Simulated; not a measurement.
# Mo3W: what a guessed cell relaxes into, part 2 of 3

The task: take a trial cell of Mo3W to zero force and stress, then test the end with a random kick.

DFT PBE, scalar-relativistic, plane waves, PAW. The steps go on from the part before.

## 4. Spin check on a coarse mesh

Contents of input.yaml:

```yaml
crystal:
  lattice:
    - [4.4755725025, 0.0, 0.0]
    - [0.0, 4.4755725025, 0.0]
    - [0.0, 0.0, 3.1754520852]
  atoms:
    - { symbol: Mo, position: [0.0, 0.5, 0.0], spin: 1.0 }
    - { symbol: Mo, position: [0.0, 0.0, 0.5], spin: 1.0 }
    - { symbol: Mo, position: [0.5, 0.0, 0.0], spin: 1.0 }
    - { symbol: W, position: [0.5, 0.5, 0.5] }
basis:
  ecutwfc: 420
kpoints:
  mp_grid: { grid: [4, 4, 6] }
hamiltonian:
  xc: pbe
scf:
  occupations: { method: gaussian, width: 0.1 }
  lower_state_search: "off"
output:
  forces: true
  stress: true
  eigenvalues: true
  populations: true
magnetization:
  spin_polarized: true
```

Command:

```console
dft run input.yaml --threads 1 --pin off --max-ram 2560MiB --backend cpu --events-out ev --progress --plain --runs-dir out
```

Log, shortened:

```text
[...]
SCF converged after 16 iterations
Magnetization: 0.0000 μB (28.0000 up, 28.0000 down)
Absolute magnetization: 0.0000 μB (∫|ρ↑−ρ↓|, with the PAW one-centre terms)
Spin contamination: 0.0000 ħ² per cell (⟨S²⟩ above its minimum at these occupations)
[...]
       -0.017953       0.000000       0.000000
        0.000000      -0.017953       0.000000
        0.000000       0.000000       0.012033
  P = ⅓ Tr σ = -0.0080 GPa (-0.080 kbar)
--- Band table (eV; the first three rows and the last of 48) ---
[...]
--- Löwdin populations: 4 sites ---
  site symbol       q [e]    m [muB]
     0     Mo     14.0023     0.0000
     1     Mo     13.9288    -0.0000
     2     Mo     14.0023     0.0000
     3      W     13.6849    -0.0000
  spilling = 0.006815 (of n_electrons = 56.000000)
```

It took 5.2 s on 1 thread of Intel Xeon 6975P-C (Granite Rapids), shared host; peak memory 0.41 GiB.

By site:

```
atom  Löwdin electrons
 Mo1             14.00
 Mo2             13.93
 Mo3             14.00
  W4             13.69
```

The Löwdin counts miss 0.38 of the 56 electrons, which the atomic orbitals do not span, so they are no charges.

The same cell is solved with trial moments on Mo. The largest site moment that stays is 0.00 μB and the cell's total 0.00 μB. The workflow keeps spin only above 0.25 μB on a site, so the next run goes without spin.

## 5. Final relaxation

The end of the coarse run is made exact in the group found at a tolerance of 0.06 Å and reduced to its primitive cell.

Contents of input.yaml:

```yaml
crystal:
  lattice:
    - [4.4755725025, 0.0, 0.0]
    - [0.0, 4.4755725025, 0.0]
    - [0.0, 0.0, 3.1754520852]
  atoms:
    - { symbol: Mo, position: [0.0, 0.5, 0.0] }
    - { symbol: Mo, position: [0.0, 0.0, 0.5] }
    - { symbol: Mo, position: [0.5, 0.0, 0.0] }
    - { symbol: W, position: [0.5, 0.5, 0.5] }
basis:
  ecutwfc: 420
kpoints:
  mp_grid: { grid: [10, 10, 14] }
hamiltonian:
  xc: pbe
scf:
  occupations: { method: gaussian, width: 0.1 }
output:
  forces: true
  stress: true
  eigenvalues: true
relax:
  adjacent_minimum: "off"
  f_tol: 0.01
  max_steps: 80
  cell: { stress_tol: 0.05 }
```

Command:

```console
dft run input.yaml --threads 1 --pin off --max-ram 2560MiB --backend cpu --events-out ev --progress --plain --runs-dir out
```

Log:

```text
Warning: RAYON_NUM_THREADS=1 ignored (pool sized by the plan → 1); use --threads N
[... 9 set-up lines as earlier in the session ...]
Crystal: 4 atoms, lattice volume = 63.607 Å³
Basis set: ecut = 420 eV, 1243 PW (Γ), exchange–correlation on 60×60×48 points (8 copies of the dense FFT grid, shifted against one another)
Bands: 34, of which v1, the nominal top of the filled ones, is band 28 counted from 1 (27 counted from 0)
[... 1 set-up line as earlier in the session ...]
Space group: P4/mmm (ITA 123), of the structure as read, at distance tolerance 4.0e-5 Å
k-points: 168 of 1400
[... 8 set-up lines as earlier in the session ...]
SCF iter   1: F=—  HF=-25252.910843 eV  |F-HF|=—  |Δ(HF+E_count)|=         —  Δρ=3.77e-3  dr2=1.80e-2  ethr=1.77e-3  ⟨swp⟩=4.9  Hψ=22296  notcnv=0
preconditioner: auto → Kerker (q_TF=auto, 2.671 Å⁻¹)  [metal: Δε(μ)=0.005 eV  Ē_g=4.456 eV  σ=0.100 eV  W_gap=0.03  n_scr=18 (ndim 8)  ℏωp=22.8 eV  f_vac=0.000  D(μ)=2.06/eV (n_scr^D=10)]
SCF iter   2: F=—  HF=-25252.909545 eV  |F-HF|=—  |Δ(HF+E_count)|=   1.30e-3  Δρ=1.94e-3  dr2=4.41e-3  ethr=3.21e-5  ⟨swp⟩=1.1  Hψ=7068  notcnv=0
SCF iter   3: F=—  HF=-25252.909148 eV  |F-HF|=—  |Δ(HF+E_count)|=   3.97e-4  Δρ=2.74e-4  dr2=4.77e-5  ethr=7.87e-6  ⟨swp⟩=2.0  Hψ=6397  notcnv=0
SCF iter   4: F=—  HF=-25252.909225 eV  |F-HF|=—  |Δ(HF+E_count)|=   7.68e-5  Δρ=4.52e-5  dr2=1.58e-6  ethr=8.51e-8  ⟨swp⟩=2.0  Hψ=7420  notcnv=0
iter 5 did not close the SCF: its close was put off for the readings that it lacked (scf_convergence_deferred on its scf_iter line)
SCF iter   5: F=-25252.909225 eV  HF=-25252.909225 eV  |F-HF|=2.08e-8  |Δ(HF+E_count)|=   1.17e-7  Δρ=9.19e-6  dr2=4.29e-8  ethr=2.82e-9  ⟨swp⟩=2.2  Hψ=7415  notcnv=0
SCF iter   6: F=-25252.909225 eV  HF=-25252.909225 eV  |F-HF|=5.68e-10  |Δ(HF+E_count)|=   5.73e-9  Δρ=1.65e-6  dr2=1.62e-9  ethr=7.65e-11  ⟨swp⟩=4.5  Hψ=20520  notcnv=0
the search or the solves at the SCF's close seem to have found levels that the self-consistency loop had missed (the run counts 1). By its estimate they hold under 1e-12 electrons; where the run keeps them, the occupations were computed again with them
SCF 1 converged in 6 iterations: F = -25252.909225 eV  dr2 = 1.62e-9
relax step   1: F+E_penalty+E_count = -25252.90922473 eV  Δ(F+E_penalty+E_count) = +0.000e0 eV  max|allowed force component| = 1.499e-29 eV/Å  Δτ_max = 0.0000 Å  P = -0.426 GPa  Ω = 63.607 Å³  (6 SCF iters, dr2 threshold 1.00e-7 eV, accepted)
Crystal: 4 atoms, lattice volume = 63.246 Å³
[... 2 set-up lines as earlier in the session ...]
iter 1 solved again at ethr=1.04e-6 eV; its pass at ethr=3.10e-3 eV (dr2=5.84e-4 eV) is discarded
SCF iter   1: F=—  HF=-25252.903451 eV  |F-HF|=—  |Δ(HF+E_count)|=         —  Δρ=1.63e-3  dr2=5.87e-4  ethr=1.04e-6  ⟨swp⟩=2.1  Hψ=32033  notcnv=0
preconditioner: auto → Kerker (q_TF=auto, 2.674 Å⁻¹)  [metal: Δε(μ)=0.002 eV  Ē_g=4.481 eV  σ=0.100 eV  W_gap=0.01  n_scr=18 (ndim 8)  ℏωp=22.9 eV  f_vac=0.000  D(μ)=2.12/eV (n_scr^D=18)]
SCF iter   2: F=—  HF=-25252.903469 eV  |F-HF|=—  |Δ(HF+E_count)|=   1.79e-5  Δρ=9.43e-4  dr2=2.06e-4  ethr=1.04e-6  ⟨swp⟩=1.0  Hψ=5712  notcnv=0
SCF iter   3: F=—  HF=-25252.903581 eV  |F-HF|=—  |Δ(HF+E_count)|=   1.12e-4  Δρ=8.67e-5  dr2=2.59e-6  ethr=3.67e-7  ⟨swp⟩=1.0  Hψ=5719  notcnv=0
iter 4 did not close the SCF: its close was put off for the readings that it lacked (scf_convergence_deferred on its scf_iter line)
SCF iter   4: F=-25252.903581 eV  HF=-25252.903581 eV  |F-HF|=3.09e-9  |Δ(HF+E_count)|=   2.88e-7  Δρ=1.35e-5  dr2=4.96e-8  ethr=4.62e-9  ⟨swp⟩=2.7  Hψ=9505  notcnv=0
iter 5 did not close the SCF: its close was put off for the readings that it lacked (scf_convergence_deferred on its scf_iter line)
SCF iter   5: F=-25252.903581 eV  HF=-25252.903581 eV  |F-HF|=7.42e-10  |Δ(HF+E_count)|=   2.29e-9  Δρ=1.93e-6  dr2=2.19e-9  ethr=8.86e-11  ⟨swp⟩=1.4  Hψ=6321  notcnv=0
SCF iter   6: F=-25252.903581 eV  HF=-25252.903581 eV  |F-HF|=2.91e-11  |Δ(HF+E_count)|=  4.11e-10  Δρ=3.64e-7  dr2=7.92e-11  ethr=3.91e-12  ⟨swp⟩=1.0  Hψ=14893  notcnv=0
the search or the solves at the SCF's close seem to have found levels that the self-consistency loop had missed (the run counts 1). By its estimate they hold under 1e-12 electrons; where the run keeps them, the occupations were computed again with them
SCF 2 converged in 6 iterations: F = -25252.903581 eV  dr2 = 7.92e-11
relax step   2: F+E_penalty+E_count = -25252.90358092 eV  Δ(F+E_penalty+E_count) = +5.644e-3 eV  max|allowed force component| = 5.522e-30 eV/Å  Δτ_max = 0.0000 Å  P = +1.164 GPa  Ω = 63.246 Å³  energy of the carried Pulay correction = +1.215e-4 eV  (6 SCF iters, dr2 threshold 4.00e-7 eV, rejected (line search))
Crystal: 4 atoms, lattice volume = 63.515 Å³
iter 1 solved again at ethr=6.77e-7 eV; its pass at ethr=3.10e-3 eV (dr2=3.79e-4 eV) is discarded
SCF iter   1: F=—  HF=-25252.909731 eV  |F-HF|=—  |Δ(HF+E_count)|=         —  Δρ=1.27e-3  dr2=3.61e-4  ethr=6.77e-7  ⟨swp⟩=2.8  Hψ=31875  notcnv=0
preconditioner: auto → Kerker (q_TF=auto, 2.672 Å⁻¹)  [metal: Δε(μ)=0.002 eV  Ē_g=4.459 eV  σ=0.100 eV  W_gap=0.01  n_scr=18 (ndim 8)  ℏωp=22.8 eV  f_vac=0.000  D(μ)=2.08/eV (n_scr^D=18)]
SCF iter   2: F=—  HF=-25252.909741 eV  |F-HF|=—  |Δ(HF+E_count)|=   1.01e-5  Δρ=7.35e-4  dr2=1.26e-4  ethr=6.44e-7  ⟨swp⟩=1.0  Hψ=5712  notcnv=0
SCF iter   3: F=—  HF=-25252.909752 eV  |F-HF|=—  |Δ(HF+E_count)|=   1.03e-5  Δρ=6.79e-5  dr2=1.63e-6  ethr=2.24e-7  ⟨swp⟩=1.0  Hψ=5715  notcnv=0
SCF iter   4: F=—  HF=-25252.909843 eV  |F-HF|=—  |Δ(HF+E_count)|=   9.12e-5  Δρ=1.17e-5  dr2=4.18e-8  ethr=2.90e-9  ⟨swp⟩=2.5  Hψ=9350  notcnv=0
SCF iter   5: F=—  HF=-25252.909843 eV  |F-HF|=—  |Δ(HF+E_count)|=  8.69e-10  Δρ=1.80e-6  dr2=1.93e-9  ethr=7.46e-11  ⟨swp⟩=1.5  Hψ=6202  notcnv=0
SCF iter   6: F=—  HF=-25252.909843 eV  |F-HF|=—  |Δ(HF+E_count)|=  3.89e-10  Δρ=3.29e-7  dr2=6.97e-11  ethr=3.45e-12  ⟨swp⟩=2.5  Hψ=8005  notcnv=0
SCF iter   7: F=-25252.909843 eV  HF=-25252.909843 eV  |F-HF|=3.64e-12  |Δ(HF+E_count)|=  1.09e-11  Δρ=6.06e-8  dr2=1.83e-12  ethr=1.00e-12  ⟨swp⟩=4.1  Hψ=17907  notcnv=0
SCF 3 converged in 7 iterations: F = -25252.909843 eV  dr2 = 1.83e-12
relax step   3: F+E_penalty+E_count = -25252.90984273 eV  Δ(F+E_penalty+E_count) = -6.180e-4 eV  max|allowed force component| = 1.530e-28 eV/Å  Δτ_max = 0.0000 Å  P = -0.031 GPa  Ω = 63.515 Å³  energy of the carried Pulay correction = +3.087e-5 eV  (7 SCF iters, accepted)
[... 1 set-up line as earlier in the session ...]
iter 1 solved again at ethr=2.69e-9 eV; its pass at ethr=3.10e-3 eV (dr2=1.51e-6 eV) is discarded
SCF iter   1: F=—  HF=-25252.909715 eV  |F-HF|=—  |Δ(HF+E_count)|=         —  Δρ=7.50e-6  dr2=4.99e-9  ethr=2.69e-9  ⟨swp⟩=4.2  Hψ=40706  notcnv=0
preconditioner: auto → Kerker (q_TF=auto, 2.672 Å⁻¹)  [metal: Δε(μ)=0.003 eV  Ē_g=4.459 eV  σ=0.100 eV  W_gap=0.02  n_scr=18 (ndim 8)  ℏωp=22.8 eV  f_vac=0.000  D(μ)=2.08/eV (n_scr^D=18)]
SCF iter   2: F=—  HF=-25252.909806 eV  |F-HF|=—  |Δ(HF+E_count)|=   9.07e-5  Δρ=3.95e-6  dr2=1.30e-9  ethr=8.90e-12  ⟨swp⟩=2.1  Hψ=10469  notcnv=0
iter 3 did not close the SCF: its close was put off for the readings that it lacked (scf_convergence_deferred on its scf_iter line)
SCF iter   3: F=-25252.909806 eV  HF=-25252.909806 eV  |F-HF|=1.82e-11  |Δ(HF+E_count)|=   1.02e-9  Δρ=3.86e-7  dr2=1.81e-11  ethr=2.33e-12  ⟨swp⟩=2.7  Hψ=10632  notcnv=0
iter 4 did not close the SCF: its close was put off for the readings that it lacked (scf_convergence_deferred on its scf_iter line)
SCF iter   4: F=-25252.909806 eV  HF=-25252.909806 eV  |F-HF|=7.28e-12  |Δ(HF+E_count)|=  1.82e-11  Δρ=1.13e-7  dr2=2.01e-12  ethr=1.00e-12  ⟨swp⟩=1.0  Hψ=5712  notcnv=0
iter 5 did not close the SCF: its close was put off for the readings that it lacked (scf_convergence_deferred on its scf_iter line)
SCF iter   5: F=-25252.909806 eV  HF=-25252.909806 eV  |F-HF|=7.28e-12  |Δ(HF+E_count)|=  3.64e-12  Δρ=1.85e-8  dr2=9.41e-14  ethr=1.00e-12  ⟨swp⟩=1.0  Hψ=5712  notcnv=0
iter 6 did not close the SCF: its close was put off for the readings that it lacked (scf_convergence_deferred on its scf_iter line)
SCF iter   6: F=-25252.909806 eV  HF=-25252.909806 eV  |F-HF|=1.09e-11  |Δ(HF+E_count)|=  7.28e-12  Δρ=3.13e-9  dr2=3.53e-15  ethr=1.00e-12  ⟨swp⟩=1.0  Hψ=5712  notcnv=0
SCF iter   7: F=-25252.909806 eV  HF=-25252.909806 eV  |F-HF|=7.28e-12  |Δ(HF+E_count)|=  3.64e-12  Δρ=1.06e-9  dr2=3.66e-16  ethr=1.00e-12  ⟨swp⟩=1.0  Hψ=12096  notcnv=0
SCF 4 converged in 7 iterations: F = -25252.909806 eV  dr2 = 3.66e-16
relax step   4: F+E_penalty+E_count = -25252.90980573 eV  Δ(F+E_penalty+E_count) = +3.700e-5 eV  max|allowed force component| = 1.033e-28 eV/Å  Δτ_max = 0.0000 Å  P = -0.031 GPa  Ω = 63.515 Å³  stress off target by 4.90e-2 GPa  SCF on the basis re-selected at this cell (its energy is not comparable with the rows above)  (7 SCF iters)
basis re-selected at this cell: Δ(F+E_penalty+E_count) = +3.700e-5 eV, ΔP = +0.000 GPa vs the last step (what re-selecting the basis moved, of the pressure what is left beyond the Pulay correction that the steps carried, after the strain that the cell walked since its last selection, with what the two solves' SCF thresholds leave and, on support functions, any second-order correction that the steps lacked; it is no measure of the basis error at this ecutwfc). This SCF's stress stands 4.90e-2 GPa from its target on what of the cell is left free (relax.cell.stress_tol is 5.00e-2 GPa) and its largest allowed force component is 1.03e-28 eV/Å (relax.f_tol is 1.00e-2 eV/Å): within both
SCF converged after 7 iterations
Free energy (F): -25252.909806 eV
Harris-Foulkes:  -25252.909806 eV  (|F-HF|=7.28e-12)
Internal energy: -25252.899411 eV  (E = F + TS)
E sigma→0 (E₀):  -25252.904608 eV
Entropy (-TS):   -0.010395 eV (-2.599 meV/atom)
Fermi energy:    21.206347 eV
--- Per-component energies (eV) ---
  E_band       = -262.040279
  E_kinetic    = 1770.872570
  E_local      = -2984.513591  (includes V_loc(G=0)·N_el)
  E_nonlocal   = 427.892598
  E_hartree    = 1002.696150
  E_xc         = -817.205335
  E_vxc        = -925.571794  (∫ρ·V_xc dr)
  E_paw        = -18165.806586  (= ΣΔE_a)
  E_vpaw       = -556.112426  (= ΣTr[D̂ρ^β])
  E_aug_tail   = 0.000064  (compensation charges beyond the density's cutoff)
  E_ewald      = -6486.835280
  E_smearing   = -0.010395  (= −TS)
  E_closure    = 0.000000  (closes the sum)
  Σ components = -25252.909806   (vs F -25252.909806, Δ=0.00e0)
--- Forces (eV/Å), atoms counted from 1 ---
  atom   1  Mo     0.00000000     0.00000000     0.00000000
  atom   2  Mo    -0.00000000    -0.00000000     0.00000000
  atom   3  Mo     0.00000000     0.00000000     0.00000000
  atom   4  W      0.00000000     0.00000000     0.00000000
  max |Σ_I F_I| component: 2.93e-28 eV/Å
--- Stress (GPa, compression-positive) ---
       -0.021858       0.000000       0.000000
        0.000000      -0.021858       0.000000
        0.000000       0.000000      -0.049025
  P = ⅓ Tr σ = -0.0309 GPa (-0.309 kbar)
--- Band table (eV; the first three rows and the last of 168) ---
  k-point 0: bands = ["-52.8579", "-40.0355", "-39.8013", "-39.7243", "-17.2056", "-17.2056", "-17.0340", "-14.5418", "-14.5418", "-14.1588", "-13.8043", "-13.8043", "-13.7778", "-13.5057", "-13.4049", "-13.4049", "13.2776", "15.6189", "15.7488", "15.7981", "15.8438", "17.8026", "17.8026", "19.8720", "19.8720", "19.8732", "22.5253", "22.5253", "22.7722", "22.8797", "22.9253", "23.1888", "23.4660", "23.9451"]
  k-point 1: bands = ["-52.8574", "-40.0311", "-39.8004", "-39.7271", "-17.2007", "-17.2007", "-17.0437", "-14.5283", "-14.5283", "-14.1642", "-13.8085", "-13.8085", "-13.7906", "-13.5279", "-13.4186", "-13.4186", "13.3944", "15.7310", "15.8091", "15.8968", "15.9535", "17.7968", "17.7968", "19.8631", "19.8631", "19.9239", "22.2384", "22.2384", "22.7377", "22.8137", "22.9550", "23.2408", "23.4720", "23.9355"]
  k-point 2: bands = ["-52.8562", "-40.0181", "-39.7977", "-39.7354", "-17.1869", "-17.1869", "-17.0709", "-14.4883", "-14.4883", "-14.1780", "-13.8262", "-13.8206", "-13.8206", "-13.5910", "-13.4589", "-13.4589", "13.7354", "15.9896", "16.0496", "16.1829", "16.2703", "17.7874", "17.7874", "19.8457", "19.8457", "20.0749", "21.5929", "21.5929", "22.3241", "22.9317", "23.0396", "23.3932", "23.4889", "23.9251"]
  k-point 167: bands = ["-52.8486", "-39.9037", "-39.8014", "-39.8014", "-17.3361", "-17.1657", "-17.1657", "-14.7338", "-14.4186", "-14.4186", "-13.8979", "-13.7822", "-13.7736", "-13.5259", "-13.5259", "-13.4081", "15.3049", "15.8402", "15.8402", "15.8535", "17.7788", "17.8051", "17.8051", "17.8294", "22.3379", "22.5264", "22.5264", "22.7146", "22.7291", "22.9242", "22.9242", "23.0444", "23.4656", "23.4656"]
--- Relaxed structure (3 steps of the walk, 2 accepted, 1 SCFs on fresh bases) ---
  F+E_penalty+E_count = -25252.90980573 eV   max|allowed force component| = 1.033e-28 eV/Å   (the final SCF, on the basis selected at the relaxed cell)
  cell:  # Å, volume = 63.5148 Å³
    - [4.4782993571902185, 5.398355802725922e-35, 0.0]
    - [5.398355802725922e-35, 4.4782993571902185, 0.0]
    - [0.0, 0.0, 3.1670031129144833]
  atoms:
    - { symbol: Mo, position: [1.444556852986151e-38, 0.49999999999999994, 0.0] }
    - { symbol: Mo, position: [-2.2324969546149015e-38, -4.5963172595012675e-39, 0.49999999999999994] }
    - { symbol: Mo, position: [0.49999999999999994, 6.566167513569161e-40, 0.0] }
    - { symbol: W, position: [0.49999999999999994, 0.49999999999999994, 0.49999999999999994] }
```

It took 39 s on 1 thread of Intel Xeon 6975P-C (Granite Rapids), shared host; peak memory 0.57 GiB.

The steps of the relaxation:

| step | E - E(step 1) (eV/cell) | largest force component (eV/Å) | pressure (GPa) | volume (Å³) |
| --- | --- | --- | --- | --- |
| 1 | 0.0000 | 0.0000 | -0.43 | 63.61 |
| 2 | 0.0056 | 0.0000 | 1.16 | 63.25 |
| 3 | -0.0006 | 0.0000 | -0.03 | 63.51 |
| 4 | -0.0006 | 0.0000 | -0.03 | 63.51 |

Step 1 is the start. Step 4 repeats the geometry before it on a plane-wave basis chosen anew for that cell, so its energy need not be comparable with the rows above. Step 2 was tried and not accepted.

|  | before | after | change |
| --- | --- | --- | --- |
| a (Å) | 4.476 | 4.478 | +0.1 % |
| b (Å) | 4.476 | 4.478 | +0.1 % |
| c (Å) | 3.175 | 3.167 | -0.3 % |
| volume (Å³/atom) | 15.90 | 15.88 | -0.1 % |
| shortest distance (Å) | 2.744 | 2.742 | 0.0 % |
| space group (0.01 Å) | P4/mmm | P4/mmm | same |

The run keeps the 16 symmetry operations of the start, so it could not have lowered the symmetry.

## 6. The same system, input altered

Contents of input.yaml:

```yaml
crystal:
  lattice:
    - [4.4782993572, 0.0, 0.0]
    - [0.0, 4.4782993572, 0.0]
    - [0.0, 0.0, 3.1670031129]
  atoms:
    - { symbol: Mo, position: [0.0, 0.5, 0.0] }
    - { symbol: Mo, position: [0.0, 0.0, 0.5] }
    - { symbol: Mo, position: [0.5, 0.0, 0.0] }
    - { symbol: W, position: [0.5, 0.5, 0.5] }
basis:
  ecutwfc: 420
kpoints:
  mp_grid: { grid: [10, 10, 14], kspacing: 0.3 }
hamiltonian:
  xc: pbe
scf:
  occupations: { method: gaussian, width: 0.1 }
  max_iter: 75
output:
  forces: true
  eigenvalues: true
  stress: true
```

Command:

```console
dft run input.yaml --threads 1 --pin off --max-ram 2560MiB --backend cpu --events-out ev --progress --plain --runs-dir out
```

Log:

```text
Error: invalid value for `kpoints.mp_grid.kspacing`: mutually exclusive with `grid` — set one or the other
```

It took 0.06 s on 1 thread of Intel Xeon 6975P-C (Granite Rapids), shared host; peak memory 0.082 GiB.

## 7. Reading the log

Nothing was computed: the input was turned down at the start. Its message: «invalid value for `kpoints.mp_grid.kspacing`: mutually exclusive with `grid` — set one or the other»

Look at the input: kpoints.mp_grid.kspacing is 0.3. The mesh can't be built from what was typed.

What to do: delete kpoints.mp_grid.kspacing.

## 8. Reference for the kick test

Contents of input.yaml:

```yaml
crystal:
  lattice:
    - [0.0, 0.0, -3.1670031129]
    - [0.0, -4.4782993572, 0.0]
    - [-8.9565987144, 0.0, 0.0]
  atoms:
    - { symbol: Mo, position: [0.0, 0.5, 1.0] }
    - { symbol: Mo, position: [0.0, 0.5, 0.5] }
    - { symbol: Mo, position: [0.5, 1.0, 0.5] }
    - { symbol: Mo, position: [0.5, 0.0, 0.0] }
    - { symbol: Mo, position: [0.0, 1.0, 0.75] }
    - { symbol: Mo, position: [0.0, 1.0, 0.25] }
    - { symbol: W, position: [0.5, 0.5, 0.75] }
    - { symbol: W, position: [0.5, 0.5, 0.25] }
basis:
  ecutwfc: 420
kpoints:
  mp_grid: { grid: [8, 6, 4] }
hamiltonian:
  xc: pbe
scf:
  occupations: { method: gaussian, width: 0.2 }
  lower_state_search: "off"
output:
  forces: true
  stress: true
  eigenvalues: true
```

Command:

```console
dft run input.yaml --threads 1 --pin off --max-ram 2560MiB --backend cpu --events-out ev --progress --plain --runs-dir out
```

Log, shortened:

```text
Warning: RAYON_NUM_THREADS=1 ignored (pool sized by the plan → 1); use --threads N
[...]
[... 4 set-up lines as earlier in the session ...]
[...]
Crystal: 8 atoms, lattice volume = 127.030 Å³
[...]
  atom   5  Mo     0.00000000     0.00000000     0.00000000
  atom   6  Mo     0.00000000     0.00000000     0.00000000
  atom   7  W      0.00000000     0.00000000     0.00000000
  atom   8  W      0.00000000     0.00000000     0.00000000
[...]
--- Stress (GPa, compression-positive) ---
       -0.220252       0.000000       0.000000
        0.000000      -0.069704       0.000000
        0.000000       0.000000       0.539475
  P = ⅓ Tr σ = 0.0832 GPa (0.832 kbar)
--- Band table (eV; the first three rows and the last of 60) ---
[...]
```

Run time: 12 s. Hardware: 1 thread of Intel Xeon 6975P-C (Granite Rapids), shared host; peak memory 0.64 GiB.

The cell holds 8 atoms, 2 times the relaxed one.

[end of part 2 of 3]
